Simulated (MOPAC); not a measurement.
# CH3ClGeS (SMILES C[S][Ge][Cl]): PM6-D3

Aim: the adiabatic ionisation energy of CH3ClGeS at PM6-D3, from 2 runs. 

The calculation is run with MOPAC 23.2.5.

2 further runs of the same task are left out: 1 that didn't finish, 1 set aside as unsound or not needed.

## (1) The molecule

CH3ClGeS: 7 atoms, total charge 0, spin state singlet. SMILES: `C[S][Ge][Cl]`. All atoms were displaced at random from a relaxed shape. The run starts from this shape.

Bond lengths: C1–S2 1.822 Å, S2–Ge3 2.223 Å, Ge3–Cl4 2.211 Å, C1–H5 1.076 Å, C1–H6 1.094 Å, C1–H7 1.098 Å. Angles: C1–S2–Ge3 111.9°, S2–Ge3–Cl4 102.0°, S2–C1–H5 110.1°, S2–C1–H6 107.8°, S2–C1–H7 110.2°, H5–C1–H6 108.8°, H5–C1–H7 110.2°, H6–C1–H7 109.7°.

## (2) A structure relaxation at PM6-D3

mol.mop reads:

```
pm6-d3 cycles=300 gradients gnorm=0.01 singlet precise disp aux(precision=9) threads=1
CH3ClGeS, PM6-D3

C     -0.326751     0.717596    -0.548558
S      0.735096    -0.669995    -1.065648
Ge     1.204693    -2.031414     0.628426
Cl     0.121534    -1.073209     2.300800
H      0.155186     1.654545    -0.767592
H     -1.256885     0.658055    -1.121487
H     -0.547030     0.646721     0.525093
```

The run is started by

```console
mopac mol.mop
```

mol.out:

```text
MOPAC v23.2.5
PM6-D3 CALCULATION RESULTS

 *  PM6-D3     - CORRECT DISPERSION USING D3 METHOD
 *  SINGLET    - SPIN STATE DEFINED AS A SINGLET
 *  PRECISE    - TIGHTER CRITERIA TO BE USED
 *  THREADS=1  - MULTI-THREADING NOT USED
 *  CYCLES=    - DO A MAXIMUM OF 300 STEPS
 *  GNORM      - EXIT WHEN GRADIENT NORM DROPS BELOW 0.010
 *  AUX        - OUTPUT AUXILIARY INFORMATION
 *  GRADIENTS  - ALL GRADIENTS TO BE PRINTED
 *  DISP       - PRINT DISPERSION AND HYDROGEN BOND ENERGIES
pm6-d3 cycles=300 gradients gnorm=0.01 singlet precise disp aux(precision=9) threads=1
 CH3ClGeS, PM6-D3

   ATOM   CHEMICAL          X               Y               Z
  NUMBER   SYMBOL      (ANGSTROMS)     (ANGSTROMS)     (ANGSTROMS)

     1       C         -0.32675100  *   0.71759600  *  -0.54855800  *
     2       S          0.73509600  *  -0.66999500  *  -1.06564800  *
     3      Ge          1.20469300  *  -2.03141400  *   0.62842600  *
     4      Cl          0.12153400  *  -1.07320900  *   2.30080000  *
     5       H          0.15518600  *   1.65454500  *  -0.76759200  *
     6       H         -1.25688500  *   0.65805500  *  -1.12148700  *
     7       H         -0.54703000  *   0.64672100  *   0.52509300  *

          CARTESIAN COORDINATES

    NO.       ATOM           X           Y           Z

     1         C         -0.3268      0.7176     -0.5486
     2         S          0.7351     -0.6700     -1.0656
     3        Ge          1.2047     -2.0314      0.6284
     4        Cl          0.1215     -1.0732      2.3008
     5         H          0.1552      1.6545     -0.7676
     6         H         -1.2569      0.6581     -1.1215
     7         H         -0.5470      0.6467      0.5251

           Empirical Formula: C H3 S Ge Cl  =     7 atoms

      MOLECULAR POINT GROUP   :   Cs

 SINGLET STATE CALCULATION

      RHF CALCULATION, NO. OF DOUBLY OCCUPIED LEVELS = 12

          Geometry optimization using EF

          DIAGONAL MATRIX USED AS START HESSIAN

 CYCLE:     1 TIME:   0.016 TIME LEFT:  2.00D  GRAD.:    23.348 HEAT: -22.89790
 CYCLE:     2 TIME:   0.008 TIME LEFT:  2.00D  GRAD.:    24.276 HEAT: -23.08322
 CYCLE:     3 TIME:   0.000 TIME LEFT:  2.00D  GRAD.:    26.920 HEAT: -23.15067
 CYCLE:     4 TIME:   0.008 TIME LEFT:  2.00D  GRAD.:    23.452 HEAT: -23.29082
 CYCLE:     5 TIME:   0.008 TIME LEFT:  2.00D  GRAD.:     5.135 HEAT: -23.54665
 CYCLE:     6 TIME:   0.000 TIME LEFT:  2.00D  GRAD.:     3.983 HEAT: -23.59982
 CYCLE:     7 TIME:   0.008 TIME LEFT:  2.00D  GRAD.:     5.671 HEAT: -23.71727
 CYCLE:     8 TIME:   0.008 TIME LEFT:  2.00D  GRAD.:     4.127 HEAT: -23.74760
 CYCLE:     9 TIME:   0.008 TIME LEFT:  2.00D  GRAD.:     3.240 HEAT: -23.76876
 CYCLE:    10 TIME:   0.008 TIME LEFT:  2.00D  GRAD.:     3.893 HEAT: -23.79526
 CYCLE:    11 TIME:   0.000 TIME LEFT:  2.00D  GRAD.:     2.829 HEAT: -23.81273
 CYCLE:    12 TIME:   0.008 TIME LEFT:  2.00D  GRAD.:     1.062 HEAT: -23.82191
 CYCLE:    13 TIME:   0.000 TIME LEFT:  2.00D  GRAD.:     0.539 HEAT: -23.82383
 CYCLE:    14 TIME:   0.008 TIME LEFT:  2.00D  GRAD.:     0.281 HEAT: -23.82420
 CYCLE:    15 TIME:   0.000 TIME LEFT:  2.00D  GRAD.:     0.145 HEAT: -23.82428
 CYCLE:    16 TIME:   0.008 TIME LEFT:  2.00D  GRAD.:     0.148 HEAT: -23.82431
 CYCLE:    17 TIME:   0.008 TIME LEFT:  2.00D  GRAD.:     0.169 HEAT: -23.82435
 CYCLE:    18 TIME:   0.000 TIME LEFT:  2.00D  GRAD.:     0.137 HEAT: -23.82437
 CYCLE:    19 TIME:   0.008 TIME LEFT:  2.00D  GRAD.:     0.094 HEAT: -23.82438
 CYCLE:    20 TIME:   0.000 TIME LEFT:  2.00D  GRAD.:     0.098 HEAT: -23.82440
 CYCLE:    21 TIME:   0.008 TIME LEFT:  2.00D  GRAD.:     0.158 HEAT: -23.82446
 CYCLE:    22 TIME:   0.008 TIME LEFT:  2.00D  GRAD.:     0.144 HEAT: -23.82449
 CYCLE:    23 TIME:   0.000 TIME LEFT:  2.00D  GRAD.:     0.070 HEAT: -23.82453
 CYCLE:    24 TIME:   0.008 TIME LEFT:  2.00D  GRAD.:     0.060 HEAT: -23.82454
 CYCLE:    25 TIME:   0.000 TIME LEFT:  2.00D  GRAD.:     0.043 HEAT: -23.82455
 CYCLE:    26 TIME:   0.008 TIME LEFT:  2.00D  GRAD.:     0.027 HEAT: -23.82455
 CYCLE:    27 TIME:   0.008 TIME LEFT:  2.00D  GRAD.:     0.028 HEAT: -23.82455
 CYCLE:    28 TIME:   0.008 TIME LEFT:  2.00D  GRAD.:     0.014 HEAT: -23.82456
 CYCLE:    29 TIME:   0.000 TIME LEFT:  2.00D  GRAD.:     0.010 HEAT: -23.82456
 CYCLE:    30 TIME:   0.008 TIME LEFT:  2.00D  GRAD.:     0.012 HEAT: -23.82456
 CYCLE:    31 TIME:   0.000 TIME LEFT:  2.00D  GRAD.:     0.018 HEAT: -23.82456
 CYCLE:    32 TIME:   0.008 TIME LEFT:  2.00D  GRAD.:     0.031 HEAT: -23.82456
 CYCLE:    33 TIME:   0.000 TIME LEFT:  2.00D  GRAD.:     0.028 HEAT: -23.82456
 CYCLE:    34 TIME:   0.008 TIME LEFT:  2.00D  GRAD.:     0.039 HEAT: -23.82460
 CYCLE:    35 TIME:   0.008 TIME LEFT:  2.00D  GRAD.:     0.047 HEAT: -23.82462
 CYCLE:    36 TIME:   0.000 TIME LEFT:  2.00D  GRAD.:     0.061 HEAT: -23.82473
 CYCLE:    37 TIME:   0.008 TIME LEFT:  2.00D  GRAD.:     0.099 HEAT: -23.82480
 CYCLE:    38 TIME:   0.008 TIME LEFT:  2.00D  GRAD.:     1.160 HEAT: -23.82471
 CYCLE:    39 TIME:   0.008 TIME LEFT:  2.00D  GRAD.:     0.070 HEAT: -23.82518
 CYCLE:    40 TIME:   0.000 TIME LEFT:  2.00D  GRAD.:     0.093 HEAT: -23.82540
 CYCLE:    41 TIME:   0.008 TIME LEFT:  2.00D  GRAD.:     0.193 HEAT: -23.82561
 CYCLE:    42 TIME:   0.008 TIME LEFT:  2.00D  GRAD.:     3.069 HEAT: -23.82139
 CYCLE:    43 TIME:   0.000 TIME LEFT:  2.00D  GRAD.:     1.004 HEAT: -23.82378
 CYCLE:    44 TIME:   0.008 TIME LEFT:  2.00D  GRAD.:     0.347 HEAT: -23.82779
 CYCLE:    45 TIME:   0.016 TIME LEFT:  2.00D  GRAD.:     2.279 HEAT: -23.82543
 CYCLE:    46 TIME:   0.008 TIME LEFT:  2.00D  GRAD.:     0.223 HEAT: -23.82820
 CYCLE:    47 TIME:   0.008 TIME LEFT:  2.00D  GRAD.:     0.312 HEAT: -23.82836
 CYCLE:    48 TIME:   0.000 TIME LEFT:  2.00D  GRAD.:     0.576 HEAT: -23.82886
 CYCLE:    49 TIME:   0.008 TIME LEFT:  2.00D  GRAD.:     2.064 HEAT: -23.82792
 CYCLE:    50 TIME:   0.008 TIME LEFT:  2.00D  GRAD.:     0.835 HEAT: -23.82819
 CYCLE:    51 TIME:   0.008 TIME LEFT:  2.00D  GRAD.:     0.303 HEAT: -23.82921
 CYCLE:    52 TIME:   0.008 TIME LEFT:  2.00D  GRAD.:     2.272 HEAT: -23.82747
 CYCLE:    53 TIME:   0.008 TIME LEFT:  2.00D  GRAD.:     0.099 HEAT: -23.82976
 CYCLE:    54 TIME:   0.000 TIME LEFT:  2.00D  GRAD.:     0.325 HEAT: -23.83002
 CYCLE:    55 TIME:   0.008 TIME LEFT:  2.00D  GRAD.:     1.834 HEAT: -23.82919
 CYCLE:    56 TIME:   0.008 TIME LEFT:  2.00D  GRAD.:     0.375 HEAT: -23.82926
 CYCLE:    57 TIME:   0.000 TIME LEFT:  2.00D  GRAD.:     0.123 HEAT: -23.83008
 CYCLE:    58 TIME:   0.031 TIME LEFT:  2.00D  GRAD.:     2.261 HEAT: -23.82713
 CYCLE:    59 TIME:   0.008 TIME LEFT:  2.00D  GRAD.:     0.032 HEAT: -23.83009
 CYCLE:    60 TIME:   0.000 TIME LEFT:  2.00D  GRAD.:     0.031 HEAT: -23.83009
 CYCLE:    61 TIME:   0.008 TIME LEFT:  2.00D  GRAD.:     0.030 HEAT: -23.83010
 CYCLE:    62 TIME:   0.000 TIME LEFT:  2.00D  GRAD.:     0.029 HEAT: -23.83010
 CYCLE:    63 TIME:   0.008 TIME LEFT:  2.00D  GRAD.:     0.030 HEAT: -23.83010
 CYCLE:    64 TIME:   0.008 TIME LEFT:  2.00D  GRAD.:     0.031 HEAT: -23.83010
 CYCLE:    65 TIME:   0.000 TIME LEFT:  2.00D  GRAD.:     0.029 HEAT: -23.83010
 CYCLE:    66 TIME:   0.008 TIME LEFT:  2.00D  GRAD.:     0.029 HEAT: -23.83010
 CYCLE:    67 TIME:   0.000 TIME LEFT:  2.00D  GRAD.:     0.029 HEAT: -23.83010
 CYCLE:    68 TIME:   0.008 TIME LEFT:  2.00D  GRAD.:     0.030 HEAT: -23.83010
 CYCLE:    69 TIME:   0.000 TIME LEFT:  2.00D  GRAD.:     0.032 HEAT: -23.83010
 CYCLE:    70 TIME:   0.008 TIME LEFT:  2.00D  GRAD.:     0.029 HEAT: -23.83010

 HEAT OF FORMATION IS ESSENTIALLY STATIONARY

 -------------------------------------------------------------------------------
 pm6-d3 cycles=300 gradients gnorm=0.01 singlet precise disp aux(precision=9) threads=1
 CH3ClGeS, PM6-D3

     GEOMETRY OPTIMISED USING EIGENVECTOR FOLLOWING (EF).
     SCF FIELD WAS ACHIEVED

                              PM6-D3 CALCULATION

          FINAL HEAT OF FORMATION =        -23.83010 KCAL/MOL =     -99.70513 KJ/MOL

          TOTAL ENERGY            =     -15529.92257 KCAL/MOL = ELECTRONIC ENERGY + CORE-CORE REPULSION
          ENERGY OF ATOMS         =      15507.60960 KCAL/MOL
                              SUM =        -22.31297 KCAL/MOL
          DISPERSION ENERGY       =         -1.48759 KCAL/MOL
          H-BOND ENERGY           =         -0.02953 KCAL/MOL
                              SUM =        -23.83010 KCAL/MOL = FINAL HEAT OF FORMATION

          TOTAL ENERGY            =       -673.44118 EV
          ELECTRONIC ENERGY       =      -1804.42356 EV
          CORE-CORE REPULSION     =       1130.98238 EV
          COSMO AREA              =        136.20 SQUARE ANGSTROMS
          COSMO VOLUME            =        131.81 CUBIC ANGSTROMS

          GRADIENT NORM           =          0.02933          =       0.01109 PER ATOM
          IONIZATION POTENTIAL    =          8.831065 EV
          HOMO LUMO ENERGIES (EV) =         -8.831 -1.502
          NO. OF FILLED LEVELS    =         12
          MOLECULAR WEIGHT        =        155.1377         POINT GROUP:  C1

          MOLECULAR DIMENSIONS (Angstroms)

            Atom       Atom       Distance
            H     5   Cl     4     4.41181
           Ge     3    H     6     2.63945
            H     7    S     2     1.59248

          SCF CALCULATIONS        =         80

          WALL-CLOCK TIME         =      0.422 SECONDS
          COMPUTATION TIME        =      0.396 SECONDS

       FINAL  POINT  AND  DERIVATIVES

   PARAMETER     ATOM    TYPE            VALUE        GRADIENT
      1          1  C    CARTESIAN X    -0.321284     -0.001012  KCAL/ANGSTROM
      2          1  C    CARTESIAN Y     0.732600     -0.000402  KCAL/ANGSTROM
      3          1  C    CARTESIAN Z    -0.611937     -0.000624  KCAL/ANGSTROM
      4          2  S    CARTESIAN X     0.757490     -0.007794  KCAL/ANGSTROM
      5          2  S    CARTESIAN Y    -0.648805     -0.004968  KCAL/ANGSTROM
      6          2  S    CARTESIAN Z    -1.061129     -0.000887  KCAL/ANGSTROM
      7          3 Ge    CARTESIAN X     1.179821      0.000918  KCAL/ANGSTROM
      8          3 Ge    CARTESIAN Y    -2.006038      0.000028  KCAL/ANGSTROM
      9          3 Ge    CARTESIAN Z     0.631424      0.000454  KCAL/ANGSTROM
     10          4 Cl    CARTESIAN X     0.132938      0.010844  KCAL/ANGSTROM
     11          4 Cl    CARTESIAN Y    -1.161329      0.005023  KCAL/ANGSTROM
     12          4 Cl    CARTESIAN Z     2.367942      0.004095  KCAL/ANGSTROM
     13          5  H    CARTESIAN X     0.098427      0.006629  KCAL/ANGSTROM
     14          5  H    CARTESIAN Y     1.659430      0.001528  KCAL/ANGSTROM
     15          5  H    CARTESIAN Z    -1.024131      0.011052  KCAL/ANGSTROM
     16          6  H    CARTESIAN X    -1.318406      0.002985  KCAL/ANGSTROM
     17          6  H    CARTESIAN Y     0.578392      0.006802  KCAL/ANGSTROM
     18          6  H    CARTESIAN Z    -1.042763     -0.012833  KCAL/ANGSTROM
     19          7  H    CARTESIAN X    -0.430490     -0.012571  KCAL/ANGSTROM
     20          7  H    CARTESIAN Y     0.857468     -0.008012  KCAL/ANGSTROM
     21          7  H    CARTESIAN Z     0.472558     -0.001256  KCAL/ANGSTROM

   ATOM   CHEMICAL          X               Y               Z
  NUMBER   SYMBOL      (ANGSTROMS)     (ANGSTROMS)     (ANGSTROMS)

     1       C         -0.32128354  *   0.73259963  *  -0.61193731  *
     2       S          0.75749045  *  -0.64880517  *  -1.06112933  *
     3      Ge          1.17982143  *  -2.00603812  *   0.63142446  *
     4      Cl          0.13293816  *  -1.16132853  *   2.36794195  *
     5       H          0.09842659  *   1.65943033  *  -1.02413139  *
     6       H         -1.31840558  *   0.57839188  *  -1.04276319  *
     7       H         -0.43049050  *   0.85746791  *   0.47255804  *

                             CARTESIAN COORDINATES

   1    C       -0.321283539     0.732599628    -0.611937312
   2    S        0.757490445    -0.648805175    -1.061129330
   3   Ge        1.179821435    -2.006038122     0.631424458
   4   Cl        0.132938165    -1.161328527     2.367941948
   5    H        0.098426588     1.659430328    -1.024131391
   6    H       -1.318405576     0.578391880    -1.042763189
   7    H       -0.430490499     0.857467914     0.472558037

           Empirical Formula: C H3 S Ge Cl  =     7 atoms

      MOLECULAR POINT GROUP   :   C1

                  EIGENVALUES
 -29.76667 -26.59603 -23.46019 -16.46242 -14.57472 -14.46867 -13.24832 -11.67620
 -11.59765 -10.80024  -9.32564  -8.83106  -1.50194  -0.62602  -0.09563   0.66346
   2.03172   2.07466   2.26775   2.29065   2.92465   5.30939   5.31859   6.11404
  91.47600  91.57155  91.62404  92.17387  92.18201

              NET ATOMIC CHARGES AND DIPOLE CONTRIBUTIONS

  ATOM NO.   TYPE          CHARGE      No. of ELECS.   s-Pop       p-Pop       d-Pop
    1          C          -0.466802        4.4668     1.09982     3.36698
    2          S          -0.379440        6.3794     1.92676     4.33934     0.11334
    3         Ge           0.709524        3.2905     1.81568     1.47480
    4         Cl          -0.395415        7.3954     1.99689     5.39547     0.00306
    5          H           0.177347        0.8227     0.82265
    6          H           0.175767        0.8242     0.82423
    7          H           0.179019        0.8210     0.82098
 DIPOLE           X         Y         Z       TOTAL
 POINT-CHG.     1.709    -2.452    -0.386     3.013
 HYBRID        -1.662     2.495    -0.026     2.998
 SUM            0.047     0.043    -0.412     0.417

          ATOMIC ORBITAL ELECTRON POPULATIONS

     Atom    s        px        py        pz      x^2-y^2     xz        z^2       yz        xy
    1  C   1.09982   1.11614   1.06478   1.18606
    2  S   1.92676   1.53910   1.27301   1.52723   0.02383   0.01408   0.01265   0.02848   0.03429
    3 Ge   1.81568   0.40390   0.60309   0.46781
    4 Cl   1.99689   1.83543   1.89064   1.66940   0.00008   0.00106   0.00069   0.00090   0.00032
    5  H   0.82265
    6  H   0.82423
    7  H   0.82098

 *                    *
 * JOB ENDED NORMALLY *
 *                    *

 TOTAL JOB TIME:             0.43 SECONDS

 == MOPAC DONE ==
```

It took 0.45 s on 1 thread of Arm Neoverse N1, shared host.

The path in brief:

```
step  energy from the first frame kept (eV)  largest force (eV/Å)
   0                                 0.0000                0.7253
   3                                -0.0170                0.7168
   6                                -0.0355                0.1540
   9                                -0.0389                0.0990
  12                                -0.0402                0.0171
  15                                -0.0402                0.0032
  18                                -0.0402                0.0024
  21                                -0.0402                0.0051
  24                                -0.0402                0.0011
  27                                -0.0402                0.0003
  30                                -0.0402                0.0005
  33                                -0.0402                0.0011
  36                                -0.0402                0.0021
  39                                -0.0402                0.0023
  42                                -0.0401                0.0237
  45                                -0.0403                0.0061
  48                                -0.0403                0.0542
  51                                -0.0403                0.0545
  54                                -0.0404                0.0446
  57                                -0.0403                0.0547
  60                                -0.0404                0.0007
  63                                -0.0404                0.0007
  66                                -0.0404                0.0006
  69                                -0.0404                0.0006
```

After the run. Bond lengths: C1–S2 1.809 Å, S2–Ge3 2.210 Å, Ge3–Cl4 2.197 Å, C1–H5 1.098 Å, C1–H6 1.097 Å, C1–H7 1.097 Å. Angles: C1–S2–Ge3 113.1°, S2–Ge3–Cl4 106.2°, S2–C1–H5 108.9°, S2–C1–H6 109.7°, S2–C1–H7 113.1°, H5–C1–H6 108.6°, H5–C1–H7 108.2°, H6–C1–H7 108.3°.

[end of part 1 of 2]
